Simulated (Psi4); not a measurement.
**r2SCAN/cc-pVTZ (density fitting with def2-universal-jkfit, sweep point 3) run of CuF (SMILES [F][Cu])**

Aim: the vertical singlet–triplet gap of CuF at r2SCAN/cc-pVTZ (density fitting with def2-universal-jkfit, sweep point 3), from 2 runs. 

The calculation is run with Psi4 1.11.

6 further runs of the same task are left out: 6 that didn't finish.

## Step 1: Starting point

CuF has 2 atoms, charge 0, and is taken as a singlet. SMILES: `[F][Cu]`. The shape is that of a PBE0-D4/def2-TZVP optimisation.

Bond lengths: F1–Cu2 1.765 Å.

## Step 2: The energy at r2SCAN/cc-pVTZ (density fitting with def2-universal-jkfit, sweep point 3)

input.inp

```
memory 1600 mb

molecule mol {
  0 1
  F      0.751010    -0.268940     0.377080
  Cu    -0.751010     0.268940    -0.377080
  symmetry c1
}

set basis cc-pVTZ
set puream true
set scf_type df
set dft_radial_points 99
set dft_spherical_points 590
set df_basis_scf def2-universal-jkfit

e_tot = energy('r2scan')
print_variables()
```

Run with:

```console
psi4 input.inp input.out -n 1
```

input.out:

```text
[...]
  Running in c1 symmetry.
[...]
  Nuclear repulsion =   78.265944935116750
[...]
  Multiplicity = 1
[...]
  Nalpha       = 19
  Nbeta        = 19
[...]
    Number of basis functions: 98
[...]
   @DF-RKS iter   1: -1737.15213209233843    8.05956e-01   4.83740e-02 ADIIS/DIIS
[...]
   @DF-RKS iter  11: -1740.38384600500012   -1.08152e-07   8.32948e-07 DIIS
[...]
    Orbital Energies [Eh]
    ---------------------
    Doubly Occupied:
       1A   -322.483979     2A    -38.642836     3A    -33.819598
       4A    -33.819598     5A    -33.819188     6A    -24.389430
       7A     -4.267098     8A     -2.750368     9A     -2.743631
      10A     -2.743631    11A     -1.017343    12A     -0.344971
      13A     -0.301555    14A     -0.301555    15A     -0.236830
      16A     -0.236830    17A     -0.220238    18A     -0.220238
      19A     -0.216238
[...]
  @DF-RKS Final Energy: -1740.38384600500012
   => Energetics <=
    Nuclear Repulsion Energy =             78.2659449351167495
    One-Electron Energy =               -2583.7685602532055782
    Two-Electron Energy =                 842.7530168076871178
    DFT Exchange-Correlation Energy =     -77.6342474945984691
    Empirical Dispersion Energy =           0.0000000000000000
    VV10 Nonlocal Energy =                  0.0000000000000000
    Total Energy =                      -1740.3838460050001231
[...]
 Multipole Moments:
 ------------------------------------------------------------------------------------
     Multipole            Electronic (a.u.)      Nuclear  (a.u.)        Total (a.u.)
 ------------------------------------------------------------------------------------
 L = 1.  Multiply by 2.5417464519 to convert [e a0] to [Debye]
 Dipole X            :         -0.0000000           -0.0000000           -0.0000000
 Dipole Y            :          0.0000000            0.0000000            0.0000000
 Dipole Z            :         -2.4759647            0.6273555           -1.8486092
 Magnitude           :                                                    1.8486092
[...]
```

Run time: 28 s. Hardware: 1 thread of Intel Xeon at 2.70GHz, shared host; peak memory 1.4 GiB.

## Step 3: The triplet, same level

cuf.in

```
memory 1600 mb

molecule m {
  0 3
  F      0.751010    -0.268940     0.377080
  Cu    -0.751010     0.268940    -0.377080
  symmetry c1
}

set {
  reference uks
  puream true
  scf_type df
  dft_radial_points 99
  dft_spherical_points 590
  df_basis_scf def2-universal-jkfit
  maxiter 100
}

e, wfn = energy('r2scan/cc-pVTZ', return_wfn=True)
```

Run with:

```console
psi4 -n 1 cuf.in cuf.out
```

cuf.out:

```text
[...]
  Running in c1 symmetry.
[...]
  Nuclear repulsion =   78.265944935116750
[...]
  Multiplicity = 3
[...]
  Nalpha       = 20
  Nbeta        = 18
[...]
    Number of basis functions: 98
[...]
   @DF-UKS iter   1: -1736.54963051246955    1.40846e+00   4.98614e-02 DIIS/ADIIS
[...]
   @DF-UKS iter  12: -1740.31578485242517   -5.22061e-08   3.79502e-07 DIIS
[...]
   @S^2 Observed:                2.003937897E+00
[...]
    Orbital Energies [Eh]
    ---------------------
    Alpha Occupied:
       1A   -322.613769     2A    -38.797231     3A    -33.981415
       4A    -33.978966     5A    -33.949791     6A    -24.472558
       7A     -4.421875     8A     -2.919811     9A     -2.914450
      10A     -2.858655    11A     -1.105165    12A     -0.439162
      13A     -0.438267    14A     -0.389845    15A     -0.363777
      16A     -0.363407    17A     -0.362195    18A     -0.326042
      19A     -0.322646    20A     -0.203219
    Alpha Virtual:
      21A     -0.039244    22A     -0.030916    23A      0.035664
      24A      0.084141    25A      0.181427    26A      0.187208
[...]
  @DF-UKS Final Energy: -1740.31578485242517
   => Energetics <=
    Nuclear Repulsion Energy =             78.2659449351167495
    One-Electron Energy =               -2579.5085895488491587
    Two-Electron Energy =                 838.4191900843072744
    DFT Exchange-Correlation Energy =     -77.4923303230000471
    Empirical Dispersion Energy =           0.0000000000000000
    VV10 Nonlocal Energy =                  0.0000000000000000
    Total Energy =                      -1740.3157848524251676
[...]
 Multipole Moments:
 ------------------------------------------------------------------------------------
     Multipole            Electronic (a.u.)      Nuclear  (a.u.)        Total (a.u.)
 ------------------------------------------------------------------------------------
 L = 1.  Multiply by 2.5417464519 to convert [e a0] to [Debye]
 Dipole X            :          0.0000000           -0.0000000            0.0000000
 Dipole Y            :          0.0000000            0.0000000            0.0000000
 Dipole Z            :         -1.1842055            0.6273555           -0.5568500
 Magnitude           :                                                    0.5568500
[...]
```

It took 34 s on 1 thread of Intel Xeon at 2.70GHz, shared host; peak memory 1.4 GiB.

## Step 4: Summary of results

Level: r2SCAN/cc-pVTZ (density fitting with def2-universal-jkfit, sweep point 3).

```
                                        quantity           value
                           singlet: total energy  -1740.38385 Eh
                          singlet: dipole moment          4.70 D
                            singlet: HOMO energy        -5.88 eV
                            singlet: LUMO energy        -3.66 eV
                          singlet: HOMO–LUMO gap         2.23 eV
                           triplet: total energy  -1740.31578 Eh
                          triplet: dipole moment          1.42 D
     triplet: HOMO energy (highest over α and β)        -5.53 eV
                                   triplet: ⟨S²⟩           2.004
vertical energy of the triplet above the singlet        1.852 eV
```

What this shows: At this shape the triplet lies 1.85 eV (43 kcal/mol) above the singlet.
